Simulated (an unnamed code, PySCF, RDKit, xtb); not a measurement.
# Solving CH3GeSe+, step by step

Only the formula CH3GeSe+ is given (charge +1). Aim: find the structure of lowest free energy at 298.15 K, then its properties.

Plan: many cheap relaxations first (GFN2-xTB), then density-functional screening, relaxation at r2SCAN-D4/def2-SVP, vibrations and a final energy. The numbers are computed, not measured.

7 further runs of the same task are left out: 7 set aside as unsound or not needed.

## 1. Candidates

A program enumerates the bonding patterns with one Lewis structure each (two rings at most, one unusual centre or charged pair), with their diastereomers. O–O, O–halogen and N–halogen bonds and N–N–N chains are not drawn. That gives 25 candidates.

c004 [Ge]=[CH][SeH2+] (triplet); c011 [GeH]#[C][SeH2+]; c024 [C+]#[Se][GeH3]; c059 [Ge]=[CH][SeH2+]; c135 [CH+]=[GeH][SeH]; c182 C=[Se]=[GeH+]; c219 [GeH2]=[C]=[SeH+]; c314 C#[Se][GeH2+]; c387 [C+]#[GeH-][SeH2+]; c402 [C+]#[SeH]=[GeH2]; c557 [CH2]=[Ge]=[SeH+]; c574 C[Se]#[Ge+]; c595 [C+]1=[SeH][GeH2]1; c596 [GeH+]=[CH][SeH]; c649 C#[SeH]=[GeH+]; c681 [GeH2+][CH]=[Se]; c694 [CH2+][GeH]=[Se]; c699 [CH3][Ge]#[Se+]; c739 [CH]#[Ge][SeH2+]; c816 [CH2]1[Ge+]=[SeH]1; c829 [CH]1=[Se+][GeH2]1; c915 C=[SeH]#[Ge+]; c939 [CH]1=[GeH][SeH+]1; c942 [CH2]1[GeH]=[Se+]1; c986 [GeH3][C]#[Se+].

Candidates are built by distance geometry, with a force field where one applies, in up to four conformers (letters a to d). 6 starts with atoms placed at random are added, to find patterns that the rules miss.

## 2. Search with GFN2-xTB

All 32 starts are relaxed the same way. One of them, c024a (enumerated, embedded by distance geometry and UFF), in full:

Contents of start.xyz:

```xyz
6
c024a
C      0.682225     0.772700    -4.125338
Ge    -0.541440    -1.424250    -1.126005
Se     0.240923    -0.075474    -2.951968
H      0.128539    -1.054899     0.230281
H     -1.994580    -0.908974    -1.152145
H     -0.535888    -2.935062    -1.364030
```

Command:

```sh
$ xtb start.xyz --gfn 2 --opt --chrg 1
```

Standard output, cut to the lines that bear on the results:

```text
* xtb version 6.7.1
[...]
          :  # basis functions                  27          :
[...]
          :  # electrons                        16          :
[...]
          :  Hamiltonian                  GFN2-xTB          :
[...]
          :  net charge                          1          :
          :  unpaired electrons                  0          :
[...]
   *** convergence criteria satisfied after 16 iterations ***
[...]
   *** GEOMETRY OPTIMIZATION CONVERGED AFTER 50 ITERATIONS ***
[...]
   *** convergence criteria satisfied after 3 iterations ***
[...]
         ::                     SUMMARY                     ::
         :::::::::::::::::::::::::::::::::::::::::::::::::::::
         :: total energy              -8.238259138240 Eh    ::
         :: gradient norm              0.000678714979 Eh/a0 ::
         :: HOMO-LUMO gap              2.789412093644 eV    ::
         ::.................................................::
         :: SCC energy                -8.315700895727 Eh    ::
         :: -> isotropic ES            0.093523876316 Eh    ::
         :: -> anisotropic ES         -0.006306603879 Eh    ::
         :: -> anisotropic XC          0.004200986045 Eh    ::
         :: -> dispersion             -0.002844987854 Eh    ::
         :: repulsion energy           0.077441757487 Eh    ::
         :: add. restraining           0.000000000000 Eh    ::
         :: total charge               1.000000000000 e     ::
         :::::::::::::::::::::::::::::::::::::::::::::::::::::
[...]
         8        2.0000           -0.6249298             -17.0052 (HOMO)
         9                         -0.5224208             -14.2158 (LUMO)
[...]
     #   Z          covCN         q      C6AA      α(0)
     1   6          1.871    -0.048    32.421     9.197
     2  32          3.720     0.110   169.606    23.381
     3  34          0.989     0.593   208.624    25.312
     4   1          0.940     0.115     1.653     2.010
     5   1          0.940     0.115     1.655     2.012
     6   1          0.941     0.115     1.654     2.011
[...]
     #   Z sym  total        # sym  WBO       # sym  WBO       # sym  WBO
 ---------------------------------------------------------------------------
     1   6      3.787 --     3      2.777     2      0.880
     2  32      3.367 --     1      0.880     6      0.808     4      0.808
                             5      0.808
     3  34      2.948 --     1      2.777
     4   1      0.987 --     2      0.808
     5   1      0.987 --     2      0.808
     6   1      0.987 --     2      0.808
 ---------------------------------------------------------------------------
[...]
molecular dipole:
                 x           y           z       tot (Debye)
 q only:        0.383      -0.876      -5.011
   full:        0.472      -0.799      -5.159      13.324
molecular quadrupole (traceless):
[...]
          | TOTAL ENERGY               -8.238259138240 Eh   |
          | GRADIENT NORM               0.000678714979 Eh/α |
          | HOMO-LUMO GAP               2.789412093644 eV   |
           -------------------------------------------------
[...]
```

## 3. Distinct minima at GFN2-xTB

30 of the 32 relaxations converged; 10 ended on a minimum already found. 20 distinct structures remain:

| label | start | SMILES after | spin | energy (kcal/mol) | note |
| --- | --- | --- | --- | --- | --- |
| c691 | random and drawn | C[Se]#[Ge+] | singlet | 0.0 |  |
| c699a | drawn | [CH3][Ge]#[Se+] | singlet | 1.8 |  |
| c201 | random and drawn | [CH2]1[Ge][SeH]1 ‡ | singlet | 22.1 |  |
| c942a | drawn | [CH2][Se][GeH] ‡ | singlet | 36.4 | bonds changed |
| c507 | random | [CH2][Se][GeH] ‡ | singlet | 37.3 |  |
| c694a | drawn | [CH2]1[GeH]=[Se+]1 | singlet | 51.1 | bonds changed |
| c939a | drawn | [GeH][CH][SeH] ‡ | singlet | 58.5 | bonds changed |
| c995 | random and drawn | [GeH][CH][SeH] ‡ | singlet | 60.0 |  |
| c059a | drawn | [Ge]=[CH][SeH2+] | singlet | 64.5 |  |
| c387a | drawn | [Ge]=[CH][SeH2+] | singlet | 65.0 | bonds changed |
| c681a | drawn | [CH]1=[Se+][GeH2]1 | singlet | 68.8 | bonds changed |
| c829a | drawn | [CH]1=[Se+][GeH2]1 | singlet | 68.8 |  |
| c024a | drawn | [GeH3][C]#[Se+] | singlet | 72.1 | bonds changed |
| c061 | random | [GeH][C][Se].[H][H] ‡ | singlet | 78.6 | fell apart |
| c915a | drawn | [CH2][SeH][Ge] ‡ | singlet | 80.5 |  |
| c649a | drawn | [CH][Se].[GeH2] ‡ | singlet | 86.7 | fell apart |
| c595a | drawn | [GeH2]=[C]=[SeH+] | singlet | 99.5 | bonds changed |
| c739a | drawn | [CH]#[Ge][SeH2+] | singlet | 103.1 |  |
| c004b | drawn | [CH][Ge].[SeH2] ‡ | triplet | 112.2 | fell apart |
| c402a | drawn | [C][SeH].[GeH2] ‡ | singlet | 165.5 | loosely bound |

‡ marks the bonded skeleton alone, with all bonds drawn single: no Lewis structure was assigned that passes a check against the bond lengths.

GFN2-xTB has no spin polarisation, so it can't rank spin states and is rough for open shells.

## 4. Second filter: single points

A choice of the minima (the low ones first, few conformers of a pattern, up to a cap) and the lowest that fell apart get a single point at r2SCAN-D4/def2-SVP on the tight-binding geometry, and one at HF/STO-3G for comparison. The lowest singlets are also tried as triplets at the same geometry (label ending in t). The first, c691:

Contents of input.yaml:

```yaml
crystal:
  periodic: [false, false, false]
  atoms:
    - symbol: C
      position_ang: [-0.186810, 1.122610, 0.370611]
    - symbol: Ge
      position_ang: [-0.658395, -1.783494, 0.559175]
    - symbol: Se
      position_ang: [-0.040846, -0.306433, -1.034955]
    - symbol: H
      position_ang: [0.797149, 1.572636, 0.484016]
    - symbol: H
      position_ang: [-0.898391, 1.862074, 0.009119]
    - symbol: H
      position_ang: [-0.526237, 0.724957, 1.334904]
basis:
  gaussian: {orbitals: def2-SVP}
total_charge: 1
hamiltonian: {xc: {name: r2SCAN}, dispersion: d4}
scf: {lower_state_search: "off"}
```

Command:

```sh
$ dft run input.yaml --threads 2 --pin off --max-ram 4350MiB --events-out events.jsonl --progress --plain --runs-dir runs
```

Standard output, cut to the lines that bear on the results:

```text
Warning: RAYON_NUM_THREADS=2 ignored (pool sized by the plan → 2); use --threads N
Functional definition: r2SCAN
  name "r2SCAN"
[...]
1029 factors; their error is unknown
[...]
mean field -122929.45645494 eV, -4517.5742001406 hartree, gradient 2.8e-6 eV, S^2 0.000000; 0 other end points of the search recorded, 0 dependent functions left out
reference -122929.45646323 eV, -4517.5742004455 hartree; 37, 37 occupied and 56, 56 virtual orbitals, 1029 factors
Total energy: -122929.48336751 eV, -4517.5751891596 hartree
Checks for a lower state left out: stability, starts, cluster_reference, orbital_swaps, neighbouring_geometries, increment
```

Wall time 1.4 s (2 threads of Arm Neoverse V2, shared host).

Relative energies in kcal/mol, each column from its lowest structure that stays in one piece:

| label | SMILES | spin | GFN2-xTB | HF/STO-3G | r2SCAN-D4/def2-SVP |
| --- | --- | --- | --- | --- | --- |
| c691 | C[Se]#[Ge+] | singlet | 0.0 | 0.3 | 0.0 |
| c699a | [CH3][Ge]#[Se+] | singlet | 1.8 | 0.0 | 0.5 |
| c201 | [CH2]1[Ge][SeH]1 ‡ | singlet | 22.1 | 13.9 | 15.0 |
| c942a | [CH2][Se][GeH] ‡ | singlet | 36.4 | 45.7 | 38.5 |
| c507 | [CH2][Se][GeH] ‡ | singlet | 37.3 | 48.6 | 40.4 |
| c691t | C[Se]#[Ge+] | triplet | – | – | 57.7 |
| c699at | [CH3][Ge]#[Se+] | triplet | – | – | 66.2 |
| c201t | [CH2]1[Ge][SeH]1 ‡ | triplet | – | – | 68.2 |
| c061 | [GeH][C][Se].[H][H] ‡ | singlet | 78.6 | 113.8 | 87.3 |

‡ marks the bonded skeleton alone, with all bonds drawn single: no Lewis structure was assigned that passes a check against the bond lengths.

## 5. Patterns that tight binding lost

Some ordinary bonding patterns rearranged or fell apart under GFN2-xTB. Their starts are relaxed at r2SCAN-D4/def2-SVP instead (label ending in r). The first, c939ar:

Contents of input.yaml:

```yaml
crystal:
  periodic: [false, false, false]
  atoms:
    - {symbol: C, position_ang: [0.412165, -0.747618, -1.409909]}
    - {symbol: Ge, position_ang: [-0.851510, 0.157700, -2.051490]}
    - {symbol: Se, position_ang: [-1.006733, -1.958694, -1.008469]}
    - {symbol: H, position_ang: [1.541304, -0.566029, -1.371474]}
    - {symbol: H, position_ang: [-1.126167, 0.188296, -2.262206]}
    - {symbol: H, position_ang: [-0.821404, -2.660653, -2.381922]}
basis:
  gaussian: {orbitals: def2-SVP}
total_charge: 1
hamiltonian: {xc: r2scan, dispersion: d4}
scf: {lower_state_search: off}
relax: {f_tol: 0.01}
```

Command:

```sh
$ dft run input.yaml --threads 2 --pin off --max-ram 4350MiB --events-out events.jsonl --progress --plain --runs-dir runs
```

Standard output, cut to the lines that bear on the results:

```text
Warning: RAYON_NUM_THREADS=2 ignored (pool sized by the plan → 2); use --threads N
[...]
[... 2 set-up lines as earlier in the session ...]
[...]
1029 factors; their error is unknown
[...]
mean field -122725.86927212 eV, -4510.0925091684 hartree, gradient 6.8e-6 eV, S^2 0.000000; 0 other end points of the search recorded, 0 dependent functions left out
[...]
reference -122725.86928064 eV, -4510.0925094815 hartree; 37, 37 occupied and 56, 56 virtual orbitals, 1029 factors
relax step   1: F+E_penalty+E_count = -122725.89742553 eV  Δ(F+E_penalty+E_count) = +0.000e0 eV  max|allowed force component| = 1.135e3 eV/Å  Δτ_max = 0.0000 Å  (18 SCF iters, accepted)
[...]
relax step   5: F+E_penalty+E_count = -122922.47224396 eV  Δ(F+E_penalty+E_count) = -6.223e0 eV  max|allowed force component| = 1.709e1 eV/Å  Δτ_max = 0.1947 Å  (27 SCF iters, accepted)
[...]
relax step  16: F+E_penalty+E_count = -122926.54587249 eV  Δ(F+E_penalty+E_count) = -6.806e-5 eV  max|allowed force component| = 5.938e-3 eV/Å  Δτ_max = 0.0041 Å  (23 SCF iters, accepted)
Total energy: -122926.54588101 eV, -4517.4672385217 hartree
Atom 0 at     0.580575    -0.824853    -1.513529 Å, force     0.002947    -0.003979    -0.000411 eV/Å
Atom 1 at    -0.792182     0.271361    -1.742857 Å, force    -0.005938     0.005257    -0.000762 eV/Å
Atom 2 at    -0.828591    -2.124941    -1.000808 Å, force    -0.000281    -0.000467     0.000749 eV/Å
Atom 3 at     1.618986    -0.891474    -1.167519 Å, force     0.001808    -0.000018     0.000432 eV/Å
Atom 4 at    -1.685958     0.894239    -2.798315 Å, force     0.000740     0.001039     0.000106 eV/Å
Atom 5 at    -0.745175    -2.911331    -2.262442 Å, force     0.000724    -0.001832    -0.000115 eV/Å
Dipole moment:     0.015640     0.298816    -0.304506 e Å
Checks for a lower state left out: stability, starts, cluster_reference, orbital_swaps, neighbouring_geometries, increment
```

Wall time 26 s (2 threads of Arm Neoverse V2, shared host).

Energies at r2SCAN-D4/def2-SVP after that relaxation, from the lowest structure of the screen (which was not relaxed at this level):

| label | SMILES | spin | energy (kcal/mol) |
| --- | --- | --- | --- |
| c939ar | [CH]1=[GeH][SeH+]1 | singlet | 67.7 |

## 6. Third filter: density-functional geometries

3 candidates are relaxed at r2SCAN-D4/def2-SVP (chosen among the lowest in one piece). The first, c691:

Contents of input.yaml:

```yaml
crystal:
  periodic: [false, false, false]
  atoms:
    - symbol: C
      position_ang: [-0.186810, 1.122610, 0.370611]
    - symbol: Ge
      position_ang: [-0.658395, -1.783494, 0.559175]
    - symbol: Se
      position_ang: [-0.040846, -0.306433, -1.034955]
    - symbol: H
      position_ang: [0.797149, 1.572636, 0.484016]
    - symbol: H
      position_ang: [-0.898391, 1.862074, 0.009119]
    - symbol: H
      position_ang: [-0.526237, 0.724957, 1.334904]
basis:
  gaussian:
    orbitals: def2-SVP
hamiltonian:
  xc: {name: r2SCAN}
  dispersion: d4
relax:
  f_tol: 0.003
total_charge: 1
scf:
  lower_state_search: "off"
```

Command:

```sh
$ dft run input.yaml --threads 2 --pin off --max-ram 4350MiB --events-out events.jsonl --progress --plain --runs-dir runs
```

Standard output, cut to the lines that bear on the results:

```text
Warning: RAYON_NUM_THREADS=2 ignored (pool sized by the plan → 2); use --threads N
[...]
[... 2 set-up lines as earlier in the session ...]
[...]
1029 factors; their error is unknown
[...]
mean field -122929.45645488 eV, -4517.5742001384 hartree, gradient 6.7e-6 eV, S^2 0.000000; 0 other end points of the search recorded, 0 dependent functions left out
[...]
reference -122929.45646317 eV, -4517.5742004432 hartree; 37, 37 occupied and 56, 56 virtual orbitals, 1029 factors
relax step   1: F+E_penalty+E_count = -122929.48335916 eV  Δ(F+E_penalty+E_count) = +0.000e0 eV  max|allowed force component| = 4.160e-1 eV/Å  Δτ_max = 0.0000 Å  (17 SCF iters, accepted)
[...]
relax step   6: F+E_penalty+E_count = -122929.51719833 eV  Δ(F+E_penalty+E_count) = -4.468e-4 eV  max|allowed force component| = 1.028e-2 eV/Å  Δτ_max = 0.0038 Å  (23 SCF iters, accepted)
[...]
relax step   7: F+E_penalty+E_count = -122929.51720318 eV  Δ(F+E_penalty+E_count) = -4.846e-6 eV  max|allowed force component| = 2.279e-3 eV/Å  Δτ_max = 0.0005 Å  (12 SCF iters, accepted)
Total energy: -122929.51721141 eV, -4517.5764329000 hartree
Atom 0 at    -0.186345     1.068605     0.349336 Å, force    -0.000093    -0.002279    -0.000972 eV/Å
Atom 1 at    -0.665813    -1.554235     0.624882 Å, force     0.000025     0.000217    -0.000019 eV/Å
Atom 2 at     0.003744    -0.277328    -1.116397 Å, force    -0.000175     0.001139     0.001107 eV/Å
Atom 3 at     0.803151     1.517947     0.503917 Å, force     0.000102     0.000431     0.000021 eV/Å
Atom 4 at    -0.950164     1.788537     0.028103 Å, force     0.000059     0.000350    -0.000124 eV/Å
Atom 5 at    -0.518102     0.648824     1.333029 Å, force     0.000081     0.000142    -0.000014 eV/Å
Dipole moment:    -0.127211     0.039576     0.491272 e Å
Checks for a lower state left out: stability, starts, cluster_reference, orbital_swaps, neighbouring_geometries, increment
```

It took 11 s on 2 threads of Arm Neoverse V2, shared host.

Energy change by step (eV): 0.0000, -0.0167, -0.0233, -0.0306, -0.0334, -0.0338, -0.0338.

After the run. Bond lengths: C1–Se3 1.999 Å, Ge2–Se3 2.261 Å, C1–H4 1.098 Å, C1–H5 1.098 Å, C1–H6 1.120 Å. Angles: C1–Se3–Ge2 77.7°, Se3–C1–H4 107.0°, Se3–C1–H5 107.0°, Se3–C1–H6 114.8°, H4–C1–H5 113.6°, H4–C1–H6 107.3°, H5–C1–H6 107.3°.

## 7. The relaxed candidates

| label | spin | r2SCAN-D4/def2-SVP (kcal/mol) | r2SCAN-D4/def2-SVP, relaxed (kcal/mol) | time |
| --- | --- | --- | --- | --- |
| c699a | singlet | 0.5 | 0.0 | 7.5 s |
| c691 | singlet | 0.0 | 1.5 | 11 s |
| c201 | singlet | 15.0 | 16.3 | 11 s |

c699a: Bond lengths: C1–Ge2 1.912 Å, Ge2–Se3 2.081 Å, C1–H4 1.102 Å, C1–H5 1.102 Å, C1–H6 1.102 Å. Angles: C1–Ge2–Se3 180.0°, Ge2–C1–H4 107.7°, Ge2–C1–H5 107.7°, Ge2–C1–H6 107.7°, H4–C1–H5 111.2°, H4–C1–H6 111.2°, H5–C1–H6 111.2°.

c691: Bond lengths: C1–Se3 1.999 Å, Ge2–Se3 2.261 Å, C1–H4 1.098 Å, C1–H5 1.098 Å, C1–H6 1.120 Å. Angles: C1–Se3–Ge2 77.7°, Se3–C1–H4 107.0°, Se3–C1–H5 107.0°, Se3–C1–H6 114.8°, H4–C1–H5 113.6°, H4–C1–H6 107.3°, H5–C1–H6 107.3°.

c201: Bond lengths: C1–Ge2 1.976 Å, C1–Se3 1.990 Å, Se3–H4 1.479 Å, C1–H5 1.101 Å, C1–H6 1.103 Å. Angles: Ge2–C1–Se3 80.8°, Ge2–C1–H5 121.9°, Ge2–C1–H6 117.5°, Se3–C1–H5 113.8°, Se3–C1–H6 107.6°, C1–Se3–H4 96.1°, H5–C1–H6 110.7°.

## 8. Harmonic analysis of the finalists

The lowest few in one piece go on as finalists. Harmonic vibrations at r2SCAN-D4/def2-SVP test each finalist and give the zero-point energy and the thermal terms. The first, c699a:

Contents of input.yaml:

```yaml
crystal:
  periodic: [false, false, false]
  atoms:
    - {symbol: C, position_ang: [-0.992470, -1.422047, -1.700718]}
    - {symbol: Ge, position_ang: [0.555241, -0.304234, -1.795211]}
    - {symbol: Se, position_ang: [2.240177, 0.913002, -1.897882]}
    - {symbol: H, position_ang: [-0.952103, -1.969060, -0.745107]}
    - {symbol: H, position_ang: [-0.958366, -2.113711, -2.557737]}
    - {symbol: H, position_ang: [-1.879351, -0.770054, -1.749678]}
basis:
  gaussian:
    orbitals: def2-SVP
total_charge: 1
magnetization:
  spin_polarized: false
  initial_magnetization: 0
hamiltonian:
  xc: {name: r2SCAN}
  dispersion: d4
scf:
  lower_state_search: off
phonons: {}
```

Command:

```sh
$ dft run input.yaml --threads 2 --pin off --max-ram 4350MiB --events-out events.jsonl --progress --plain --runs-dir runs
```

Standard output, cut to the lines that bear on the results:

```text
Warning: RAYON_NUM_THREADS=2 ignored (pool sized by the plan → 2); use --threads N
[... 2 set-up lines as earlier in the session ...]
[...]
1029 factors; their error is unknown
[...]
mean field -122929.55780315 eV, -4517.5779246189 hartree, gradient 8.2e-6 eV, S^2 0.000000; 0 other end points of the search recorded, 0 dependent functions left out
[...]
reference -122929.55781122 eV, -4517.5779249154 hartree; 37, 37 occupied and 56, 56 virtual orbitals, 1029 factors
[...]
1029 factors; their error is unknown
mean field -122929.55768368 eV, -4517.5779202283 hartree, gradient 1.8e-6 eV, S^2 0.000000; 0 other end points of the search recorded, 0 dependent functions left out
[...]
reference -122929.55769175 eV, -4517.5779205249 hartree; 37, 37 occupied and 56, 56 virtual orbitals, 1029 factors
[...]
1029 factors; their error is unknown
[...]
reference -122929.55779922 eV, -4517.5779244744 hartree; 37, 37 occupied and 56, 56 virtual orbitals, 1029 factors
Total energy: -122929.58167407 eV, -4517.5788018591 hartree
Atom 0 at    -0.992470    -1.422047    -1.700718 Å, force    -0.000444    -0.000273     0.000021 eV/Å
Atom 1 at     0.555241    -0.304234    -1.795211 Å, force     0.000240     0.000326     0.000043 eV/Å
Atom 2 at     2.240177     0.913002    -1.897882 Å, force     0.000215     0.000055    -0.000052 eV/Å
Atom 3 at    -0.952103    -1.969060    -0.745107 Å, force    -0.000001    -0.000047     0.000010 eV/Å
Atom 4 at    -0.958366    -2.113711    -2.557737 Å, force     0.000026    -0.000003    -0.000009 eV/Å
Atom 5 at    -1.879351    -0.770054    -1.749678 Å, force    -0.000036    -0.000058    -0.000015 eV/Å
Dipole moment:    -0.862699    -0.623168     0.052609 e Å
Vibrations: 107.00 107.05 407.92 631.54 801.06 801.08 1225.75 1379.40 1379.43 3030.97 3173.98 3174.01 cm⁻¹, zero-point energy 1.005462 eV
Checks for a lower state left out: stability, starts, cluster_reference, orbital_swaps, neighbouring_geometries, increment
```

It took 45 s on 2 threads of Arm Neoverse V2, shared host.

## 9. Thermal terms of the finalists

At 298.15 K and 1 atm, ideal gas, rigid rotor and harmonic oscillator:

| label | SMILES | spin | point group | lowest mode (cm⁻¹) | zero-point (kcal/mol) | G − E (kcal/mol) |
| --- | --- | --- | --- | --- | --- | --- |
| c699a | [CH3][Ge]#[Se+] | singlet | C3v | 107 | 23.2 | 5.5 |
| c691 | C[Se]#[Ge+] | singlet | Cs | 124 | 23.4 | 4.7 |
| c201 | [CH2]1[Ge][SeH]1 ‡ | singlet | C1 | 209 | 21.3 | 2.6 |

Chiral structures get −RT ln 2 for their mirror image.

‡ marks the bonded skeleton alone, with all bonds drawn single: no Lewis structure was assigned that passes a check against the bond lengths.

## 10. The final energy

Each finalist gets a single point at CCSD(T)/def2-TZVP.

c699a, CCSD(T)/def2-TZVP:

Contents of input.yaml:

```yaml
crystal:
  periodic: [false, false, false]
  atoms:
    - symbol: C
      position_ang: [-0.992470, -1.422047, -1.700718]
    - symbol: Ge
      position_ang: [0.555241, -0.304234, -1.795211]
    - symbol: Se
      position_ang: [2.240177, 0.913002, -1.897882]
    - symbol: H
      position_ang: [-0.952103, -1.969060, -0.745107]
    - symbol: H
      position_ang: [-0.958366, -2.113711, -2.557737]
    - symbol: H
      position_ang: [-1.879351, -0.770054, -1.749678]
basis:
  gaussian:
    orbitals: def2-TZVP
correlation:
  method: ccsd_t
  frozen_orbitals: {Ge: 9, Se: 9, C: 1, H: 0}
total_charge: 1
```

Command:

```sh
$ dft run input.yaml --threads 2 --pin off --max-ram 4350MiB --events-out events.jsonl --progress --plain --runs-dir runs
```

Standard output, cut to the lines that bear on the results:

```text
Warning: RAYON_NUM_THREADS=2 ignored (pool sized by the plan → 2); use --threads N
Functional definition: HF
  name "HF"
[...]
1005 factors; integrals over basis functions are off by at most 9.3e-4 eV
[...]
mean field -122848.20595057 eV, -4514.5882991789 hartree, gradient 2.4e-6 eV, S^2 0.000000; 0 other end points of the search recorded, 0 dependent functions left out
19 core orbitals not correlated: weight in the atoms' cores, before any rotation towards them, 1.000 or more for the frozen orbitals, at most 0.000 for the correlated occupied ones
reference -122848.20595057 eV, -4514.5882991789 hartree; 18, 18 occupied and 108, 108 virtual orbitals, 1005 factors
second order -17.85485643 eV of doubles, -0.00000000 eV of singles
cycle   1  -17.47867783 eV  change    3.8e-1 eV  update   1.3e-1
[...]
cycle   9  -18.15274134 eV  change   -3.4e-5 eV  update   3.1e-5
perturbative correction -0.85197634 eV, -0.0313095532 hartree
Total energy: -122867.21066826 eV, -4515.2867096719 hartree
```

Wall time 26 s (2 threads of Arm Neoverse V2, shared host); peak memory 0.92 GiB.

[end of part 1 of 2]
